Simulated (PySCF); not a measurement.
# C6H6N6Ni (+3): ligand-field states, part 2 of 3

PySCF 2.14.0. Atoms count from 0. The steps go on from the part before.

## 5. Ligand-field states: state-averaged CASSCF (polar angle and twist at [54.7356, 45]°)

What the job is given:

```
{"job": {"kind": "lf", "basis": {"metal": "x2c-TZVPall", "ligand": "x2c-SVPall"}, "nevpt": true, "reuse": true}, "charge": 3, "metal": "Ni", "open_shell": "d7"}
Ni     0.000000     0.000000     0.000000
N      1.523776    -0.631169     1.166248
C      2.391272    -0.990497     1.830201
H      3.205964    -1.327954     2.453739
N     -0.215280     1.635213     1.166248
C     -0.337840     2.566151     1.830201
H     -0.452940     3.440423     2.453739
N     -1.308496    -1.004044     1.166248
C     -2.053432    -1.575653     1.830201
H     -2.753023    -2.112469     2.453739
N      1.523776     0.631169    -1.166248
C      2.391272     0.990497    -1.830201
H      3.205964     1.327954    -2.453739
N     -1.308496     1.004044    -1.166248
C     -2.053432     1.575653    -1.830201
H     -2.753023     2.112469    -2.453739
N     -0.215280    -1.635213    -1.166248
C     -0.337840    -2.566151    -1.830201
H     -0.452940    -3.440423    -2.453739
```

Level: state-averaged CASSCF of the metal d shell, SC-NEVPT2 on the averaged canonical orbitals, state-interaction spin-orbit coupling.

Standard output:

```text
basis functions 246, electrons 109, active (7e, 5o)
start from the orbitals of the previous structure
stage 1: DIIS on the effective Fock matrix, level shift 0.30
cycle   1  E = -2063.4444992941  dE = -2.063e+03  max|g| = 2.101e+00
cycle   2  E = -2073.5886730922  dE = -1.014e+01  max|g| = 8.394e-01
cycle   3  E = -2074.7325550711  dE = -1.144e+00  max|g| = 5.785e-01
cycle   4  E = -2074.7363437175  dE = -3.789e-03  max|g| = 3.529e-01
cycle   5  E = -2074.9493803065  dE = -2.130e-01  max|g| = 1.361e-01
cycle   6  E = -2075.0244282179  dE = -7.505e-02  max|g| = 1.815e-01
cycle   7  E = -2075.0031356145  dE =  2.129e-02  max|g| = 1.186e-01
cycle   8  E = -2074.7690748392  dE =  2.341e-01  max|g| = 3.045e-01
cycle   9  E = -2074.4692544601  dE =  2.998e-01  max|g| = 5.444e-01
cycle  10  E = -2074.1384849024  dE =  3.308e-01  max|g| = 7.052e-01
cycle  11  E = -2073.6497226812  dE =  4.888e-01  max|g| = 9.845e-01
cycle  12  E = -2073.1882952212  dE =  4.614e-01  max|g| = 1.223e+00
cycle  13  E = -2072.8539892772  dE =  3.343e-01  max|g| = 1.392e+00
cycle  14  E = -2073.0373898789  dE = -1.834e-01  max|g| = 1.253e+00
cycle  15  E = -2073.2019087759  dE = -1.645e-01  max|g| = 1.023e+00
stage 2: quasi-Newton rotations from the point of smallest gradient
cycle  17  E = -2075.0632689578  dE = -6.013e-02  max|g| = 6.094e-02
cycle  19  E = -2075.0770548834  dE = -1.379e-02  max|g| = 3.615e-02
cycle  20  E = -2075.0802914522  dE = -3.237e-03  max|g| = 2.903e-02
cycle  22  E = -2075.0816253504  dE = -1.334e-03  max|g| = 8.212e-03
cycle  23  E = -2075.0816652743  dE = -3.992e-05  max|g| = 3.611e-03
cycle  24  E = -2075.0816817945  dE = -1.652e-05  max|g| = 1.105e-03
cycle  25  E = -2075.0816826209  dE = -8.263e-07  max|g| = 1.291e-04
cycle  26  E = -2075.0816827009  dE = -7.999e-08  max|g| = 1.580e-04
cycle  27  E = -2075.0816827209  dE = -2.005e-08  max|g| = 5.496e-05
cycle  28  E = -2075.0816827260  dE = -5.113e-09  max|g| = 1.816e-05
cycle  29  E = -2075.0816827267  dE = -7.180e-10  max|g| = 6.458e-06
converged average energy = -2075.0816827267

 mult deg   label        CASSCF/cm-1   NEVPT2/cm-1
   4   2   4E                  0.0           0.0
   4   1   4A2               587.2         952.0
   2   2   2E              11440.4        2734.6
   4   2   4E               9748.3       15534.5
   4   1   4A1              9838.0       15718.7
   2   1   2A1             20260.6       18492.5
   2   2   2E              20404.1       18662.2
   2   2   2E              20694.4       18993.2
   2   1   2A2             20932.2       19302.7
   2   2   2E              26642.0       23653.0
   2   1   2A2             26720.3       23731.8
   4   1   4A2             27098.5       29603.6
   4   2   4E              27340.8       29800.2
   4   1   4A2             21179.8       32538.3
   2   2   2E              31432.4       33358.9
   2   1   2A1             29719.9       34177.7
   2   1   2A1             31921.7       34257.1
   2   1   2A2             34254.5       38028.8
   2   2   2E              34498.3       38272.4
   2   2   2E              37156.5       40783.1
   2   2   2E              40972.0       44977.6
   2   1   2A1             41104.1       45022.3
   2   1   2A2             42075.7       47221.8
   2   2   2E              50496.9       47424.4
   2   1   2A1             50758.7       47805.3
   2   2   2E              42579.5       48029.9
   2   2   2E              44122.4       52237.8
   2   1   2A2             54733.0       55981.8
   2   2   2E              54428.3       57072.1
   2   1   2A2             55073.5       57098.6
   2   2   2E              80986.5       77768.9
   2   1   2A1             80549.6       78382.3
   2   2   2E              81328.8       79130.9

spin-orbit levels / cm-1
      0.00  x2  4E 0.90 4A2 0.09
    288.74  x2  4E 0.95
    570.40  x2  4E 0.87 4A2 0.10
    993.21  x2  4E 0.90 2E 0.06 4A2 0.04
   1450.91  x2  4A2 0.80 2E 0.11 4E 0.08
   1751.69  x2  4A2 0.80 4E 0.16 2E 0.04
   3677.29  x2  2E 0.87 4E 0.08 4A2 0.04
   3741.80  x2  2E 0.85 4A2 0.09 4E 0.05
  15978.98  x2  4E 0.94
  16006.01  x2  4E 0.88 4A1 0.05 2E 0.05
  16025.84  x2  4E 0.89 4A1 0.05 2A1 0.04
  16140.15  x2  4E 0.60 4A1 0.39
  16208.94  x2  4A1 0.87 4E 0.07 2E 0.04
  16477.33  x2  4A1 0.53 4E 0.43
  19114.28  x2  2E 0.62 2E 0.29 4A1 0.05
  19192.79  x2  2A1 0.58 2E 0.16 2A2 0.14
  19758.81  x2  2E 0.91 2E 0.04
  19819.80  x2  2E 0.47 2A1 0.32 2A2 0.15
  19853.75  x2  2E 0.69 2E 0.28
  20238.48  x2  2A2 0.67 2E 0.30
  24008.92  x2  2E 0.96
  24012.18  x2  2A2 0.57 2E 0.40
  24658.36  x2  2E 0.58 2A2 0.40
  29999.10  x2  4A2 0.69 4E 0.31
  30052.46  x2  4A2 0.51 4E 0.48
  30122.92  x2  4E 0.99
  30717.93  x2  4E 0.50 4A2 0.47
  30808.96  x2  4E 0.89 4A2 0.08
  31023.60  x2  4E 0.77 4A2 0.21
  32934.55  x2  4A2 0.80 2E 0.19
```

Run time: 34 s. Hardware: 1 thread of AMD EPYC 7R43, shared host; peak memory 0.66 GiB.

From this job:

| quantity | value |
| --- | --- |
| spin-orbit constant ζ | 688 cm⁻¹ |

Powder susceptibility:

```csv
T (K),χT (cm³ K/mol),μ(eff)
2,2.013,4.01
20,2.143,4.14
100,2.688,4.64
300,3.165,5.03
```

## 6. Ligand-field states: state-averaged CASSCF (polar angle and twist at [52, 30]°)

What the job is given:

```
{"job": {"kind": "lf", "basis": {"metal": "x2c-TZVPall", "ligand": "x2c-SVPall"}, "nevpt": true, "reuse": true}, "charge": 3, "metal": "Ni", "open_shell": "d7"}
Ni     0.000000     0.000000     0.000000
N      1.537543    -0.411983     1.243636
C      2.412877    -0.646528     1.951647
H      3.234930    -0.866797     2.616561
N     -0.411983     1.537543     1.243636
C     -0.646528     2.412877     1.951647
H     -0.866797     3.234930     2.616561
N     -1.125560    -1.125560     1.243636
C     -1.766349    -1.766349     1.951647
H     -2.368133    -2.368133     2.616561
N      1.537543     0.411983    -1.243636
C      2.412877     0.646528    -1.951647
H      3.234930     0.866797    -2.616561
N     -1.125560     1.125560    -1.243636
C     -1.766349     1.766349    -1.951647
H     -2.368133     2.368133    -2.616561
N     -0.411983    -1.537543    -1.243636
C     -0.646528    -2.412877    -1.951647
H     -0.866797    -3.234930    -2.616561
```

Level: state-averaged CASSCF of the metal d shell, SC-NEVPT2 on the averaged canonical orbitals, state-interaction spin-orbit coupling.

Standard output:

```text
basis functions 246, electrons 109, active (7e, 5o)
start from the orbitals of the previous structure
stage 1: DIIS on the effective Fock matrix, level shift 0.30
cycle   1  E = -2064.8598607755  dE = -2.065e+03  max|g| = 2.180e+00
cycle   2  E = -2073.6709244508  dE = -8.811e+00  max|g| = 7.173e-01
cycle   3  E = -2074.6786488367  dE = -1.008e+00  max|g| = 6.671e-01
cycle   4  E = -2074.8327436144  dE = -1.541e-01  max|g| = 2.468e-01
cycle   5  E = -2075.0253349700  dE = -1.926e-01  max|g| = 1.340e-01
cycle   6  E = -2074.7779689127  dE =  2.474e-01  max|g| = 2.202e-01
cycle   7  E = -2074.2856001537  dE =  4.924e-01  max|g| = 5.311e-01
cycle   8  E = -2073.6675695974  dE =  6.180e-01  max|g| = 8.845e-01
cycle   9  E = -2072.9135967888  dE =  7.540e-01  max|g| = 9.863e-01
cycle  10  E = -2072.6812246934  dE =  2.324e-01  max|g| = 1.369e+00
cycle  11  E = -2072.5609555294  dE =  1.203e-01  max|g| = 1.401e+00
cycle  12  E = -2072.5937159159  dE = -3.276e-02  max|g| = 1.348e+00
cycle  13  E = -2072.6965985937  dE = -1.029e-01  max|g| = 1.222e+00
cycle  14  E = -2072.8247784066  dE = -1.282e-01  max|g| = 1.023e+00
cycle  15  E = -2072.8035884547  dE =  2.119e-02  max|g| = 1.024e+00
stage 2: quasi-Newton rotations from the point of smallest gradient
cycle  17  E = -2075.0517086558  dE = -2.637e-02  max|g| = 1.253e-01
cycle  18  E = -2075.0661579459  dE = -1.445e-02  max|g| = 1.806e-02
cycle  19  E = -2075.0671004113  dE = -9.425e-04  max|g| = 8.731e-03
cycle  20  E = -2075.0672023905  dE = -1.020e-04  max|g| = 1.064e-03
cycle  21  E = -2075.0672091929  dE = -6.802e-06  max|g| = 6.250e-04
cycle  22  E = -2075.0672108508  dE = -1.658e-06  max|g| = 4.592e-04
cycle  23  E = -2075.0672112905  dE = -4.397e-07  max|g| = 9.775e-05
cycle  24  E = -2075.0672113227  dE = -3.221e-08  max|g| = 3.970e-05
cycle  25  E = -2075.0672113333  dE = -1.058e-08  max|g| = 1.631e-05
cycle  26  E = -2075.0672113353  dE = -2.013e-09  max|g| = 9.280e-06
converged average energy = -2075.0672113353

 mult deg   label        CASSCF/cm-1   NEVPT2/cm-1
   4   2   4E                  0.0           0.0
   4   1   4A2              2793.2        4293.0
   2   2   2E              13326.9        5546.8
   4   2   4E               9423.7       15117.1
   4   1   4A1              9541.5       15548.8
   2   1   2A1             20365.1       18768.9
   2   2   2E              20674.6       18995.1
   2   2   2E              21534.3       20368.1
   2   1   2A2             22303.3       21098.1
   2   2   2E              26671.1       24116.5
   2   1   2A2             27428.6       25191.0
   4   1   4A2             18484.1       27770.1
   4   2   4E              27486.5       29958.5
   4   1   4A2             26630.4       30509.2
   2   2   2E              30998.4       32831.7
   2   1   2A1             29300.3       33700.0
   2   1   2A1             32918.1       36066.3
   2   1   2A2             33282.0       36939.5
   2   2   2E              34383.6       37777.2
   2   2   2E              36559.6       40343.7
   2   2   2E              39094.6       42686.5
   2   1   2A2             39425.1       43733.0
   2   1   2A1             40530.2       44270.5
   2   2   2E              50270.9       47974.3
   2   2   2E              42358.3       47985.2
   2   1   2A1             51599.5       49443.3
   2   2   2E              43332.5       51292.3
   2   2   2E              52949.5       54329.4
   2   1   2A2             54058.3       54363.5
   2   1   2A2             55665.6       58680.7
   2   1   2A1             77556.1       73957.6
   2   2   2E              79582.6       75911.2
   2   2   2E              81904.0       79666.7

spin-orbit levels / cm-1
      0.00  x2  4E 0.99
    329.81  x2  4E 0.98
    713.92  x2  4E 0.98
   1137.84  x2  4E 0.98
   4602.95  x2  4A2 0.84 2E 0.15
   4835.71  x2  4A2 0.90 2E 0.09
   6300.43  x2  2E 0.89 4A2 0.09
   6575.37  x2  2E 0.84 4A2 0.14
  15490.63  x2  4E 0.99
  15597.62  x2  4E 0.96
  15665.21  x2  4E 0.93 2A1 0.04
  15864.47  x2  4E 0.82 4A1 0.17
  16042.11  x2  4A1 0.93 2E 0.04
  16206.23  x2  4A1 0.81 4E 0.17
  19378.92  x2  2E 0.91 4A1 0.04 2E 0.03
  19544.79  x2  2A1 0.89 4E 0.06
  20045.01  x2  2E 0.97
  21004.07  x2  2E 0.94 2E 0.04
  21174.70  x2  2E 0.86 2A2 0.08 2A1 0.03
  21867.12  x2  2A2 0.88 2E 0.10
  24542.90  x2  2E 0.88 2A2 0.09
  24659.98  x2  2E 0.95
  25782.21  x2  2A2 0.87 2E 0.09
  28453.02  x2  4A2 0.98
  28457.91  x2  4A2 0.96
  30248.78  x2  4E 0.99
  30395.91  x2  4E 0.89 4A2 0.10
  30518.92  x2  4E 0.72 4A2 0.27
  30986.02  x2  4E 0.85 4A2 0.11
  31242.10  x2  4A2 0.87 4E 0.08
```

Wall time 33 s (1 thread of AMD EPYC 7R43, shared host); peak memory 0.65 GiB.

From this job:

| quantity | value |
| --- | --- |
| spin-orbit constant ζ | 686 cm⁻¹ |

Powder susceptibility:

```
T (K)  χT (cm³ K/mol)  μ(eff)
    2           2.665    4.62
   20           2.736    4.68
  100           3.029    4.92
  300           3.234    5.09
```

## 7. Ligand-field states: state-averaged CASSCF (polar angle and twist at [50, 15]°)

What the job is given:

```
{"job": {"kind": "lf", "basis": {"metal": "x2c-TZVPall", "ligand": "x2c-SVPall"}, "nevpt": true, "reuse": true}, "charge": 3, "metal": "Ni", "open_shell": "d7"}
Ni     0.000000     0.000000     0.000000
N      1.534171    -0.201978     1.298431
C      2.407586    -0.316965     2.037637
H      3.227836    -0.424953     2.731847
N     -0.592168     1.429620     1.298431
C     -0.929293     2.243513     2.037637
H     -1.245898     3.007864     2.731847
N     -0.942003    -1.227643     1.298431
C     -1.478292    -1.926548     2.037637
H     -1.981938    -2.582912     2.731847
N      1.534171     0.201978    -1.298431
C      2.407586     0.316965    -2.037637
H      3.227836     0.424953    -2.731847
N     -0.942003     1.227643    -1.298431
C     -1.478292     1.926548    -2.037637
H     -1.981938     2.582912    -2.731847
N     -0.592168    -1.429620    -1.298431
C     -0.929293    -2.243513    -2.037637
H     -1.245898    -3.007864    -2.731847
```

Level: state-averaged CASSCF of the metal d shell, SC-NEVPT2 on the averaged canonical orbitals, state-interaction spin-orbit coupling.

Standard output:

```text
basis functions 246, electrons 109, active (7e, 5o)
start from the orbitals of the previous structure
stage 1: DIIS on the effective Fock matrix, level shift 0.30
cycle   1  E = -2065.5261519665  dE = -2.066e+03  max|g| = 2.214e+00
cycle   2  E = -2074.0590575752  dE = -8.533e+00  max|g| = 6.938e-01
cycle   3  E = -2074.8783685561  dE = -8.193e-01  max|g| = 2.984e-01
cycle   4  E = -2074.8163764954  dE =  6.199e-02  max|g| = 2.754e-01
cycle   5  E = -2074.4557686832  dE =  3.606e-01  max|g| = 4.188e-01
cycle   6  E = -2074.1134624156  dE =  3.423e-01  max|g| = 5.601e-01
cycle   7  E = -2073.7043385109  dE =  4.091e-01  max|g| = 7.104e-01
cycle   8  E = -2073.4631689644  dE =  2.412e-01  max|g| = 8.832e-01
cycle   9  E = -2073.5849477486  dE = -1.218e-01  max|g| = 8.577e-01
cycle  10  E = -2073.4746205914  dE =  1.103e-01  max|g| = 8.737e-01
cycle  11  E = -2073.5421432439  dE = -6.752e-02  max|g| = 8.312e-01
cycle  12  E = -2073.9443693452  dE = -4.022e-01  max|g| = 6.701e-01
cycle  13  E = -2074.5684311287  dE = -6.241e-01  max|g| = 3.701e-01
cycle  14  E = -2074.8132253717  dE = -2.448e-01  max|g| = 2.010e-01
cycle  15  E = -2074.9855258866  dE = -1.723e-01  max|g| = 1.950e-01
stage 2: quasi-Newton rotations from the point of smallest gradient
cycle  17  E = -2074.9982204842  dE = -1.269e-02  max|g| = 2.598e-01
cycle  18  E = -2075.0514872892  dE = -5.327e-02  max|g| = 3.830e-02
cycle  19  E = -2075.0527962153  dE = -1.309e-03  max|g| = 3.446e-02
cycle  20  E = -2075.0539526343  dE = -1.156e-03  max|g| = 2.879e-03
cycle  21  E = -2075.0539697941  dE = -1.716e-05  max|g| = 9.819e-04
cycle  22  E = -2075.0539738635  dE = -4.069e-06  max|g| = 2.921e-04
cycle  23  E = -2075.0539741741  dE = -3.106e-07  max|g| = 1.586e-04
cycle  24  E = -2075.0539742710  dE = -9.689e-08  max|g| = 7.487e-05
cycle  25  E = -2075.0539742861  dE = -1.514e-08  max|g| = 1.565e-05
cycle  26  E = -2075.0539742883  dE = -2.152e-09  max|g| = 9.345e-06
converged average energy = -2075.0539742883

 mult deg   label        CASSCF/cm-1   NEVPT2/cm-1
   4   2   4E                  0.0           0.0
   4   1   4A2              5910.5        9183.3
   2   2   2E              15927.7        9510.5
   4   2   4E               9008.5       14571.3
   4   1   4A1              9217.0       15308.4
   2   1   2A1             20467.1       19072.7
   2   2   2E              20761.3       19207.9
   2   2   2E              21892.5       20696.6
   4   1   4A2             14333.5       21128.6
   2   1   2A2             24006.7       22627.1
   2   2   2E              26581.5       24606.5
   2   1   2A2             28193.6       28709.4
   4   2   4E              27430.1       29843.4
   4   1   4A2             26554.1       31494.4
   2   1   2A1             28810.5       33114.3
   2   2   2E              30658.9       33273.2
   2   1   2A2             32383.5       34690.2
   2   2   2E              34314.1       37096.4
   2   1   2A1             33701.8       37408.0
   2   2   2E              35295.4       38458.7
   2   1   2A2             36212.6       39462.0
   2   2   2E              37145.8       39759.9
   2   1   2A1             39732.1       43356.7
   2   2   2E              49848.1       48858.2
   2   2   2E              42301.6       48938.2
   2   2   2E              42028.4       49088.1
   2   1   2A1             52500.5       51568.0
   2   2   2E              51829.5       51643.1
   2   1   2A2             53410.5       53320.1
   2   1   2A2             55886.3       59192.3
   2   1   2A1             74615.9       69157.5
   2   2   2E              78302.6       74044.3
   2   2   2E              82036.3       79700.2

spin-orbit levels / cm-1
      0.00  x2  4E 1.00
    388.41  x2  4E 0.99
    817.50  x2  4E 0.99
   1275.23  x2  4E 0.99
   9274.77  x2  4A2 0.68 2E 0.30
   9488.15  x2  4A2 0.60 2E 0.39
  10345.74  x2  2E 0.60 4A2 0.39
  10812.91  x2  2E 0.69 4A2 0.30
  14934.78  x2  4E 0.99
  15094.98  x2  4E 0.96
  15224.66  x2  4E 0.94
  15471.59  x2  4E 0.96
  15887.50  x2  4A1 0.92 2E 0.03
  15980.26  x2  4A1 0.96
  19496.26  x2  2E 0.91 4A1 0.04
  19853.58  x2  2A1 0.90 4E 0.05
  20403.68  x2  2E 0.95
  21165.96  x2  2E 0.81 4A2 0.16
  21427.59  x2  2E 0.78 4A2 0.16
  21999.98  x2  4A2 0.80 2E 0.17
  22026.33  x2  4A2 0.79 2E 0.16
  23339.08  x2  2A2 0.95
  25096.12  x2  2E 0.96
  25667.27  x2  2E 0.95
  29057.00  x2  2A2 0.82 4E 0.16
  30205.62  x2  4E 0.99
  30326.33  x2  4E 0.97
  30560.41  x2  4E 0.94 4A2 0.04
  31102.37  x2  4E 0.81 2A2 0.15
  31999.45  x2  4A2 0.89 2E 0.09
```

It took 32 s on 1 thread of AMD EPYC 7R43, shared host; peak memory 0.65 GiB.

In short:

```csv
quantity,value
spin-orbit constant ζ,683 cm⁻¹
```

Powder susceptibility:

```
T (K)  χT (cm³ K/mol)  μ(eff)
    2           2.875    4.79
   20           2.931    4.84
  100           3.172    5.04
  300           3.379    5.20
```

(Part 2 of 3 ends here.)
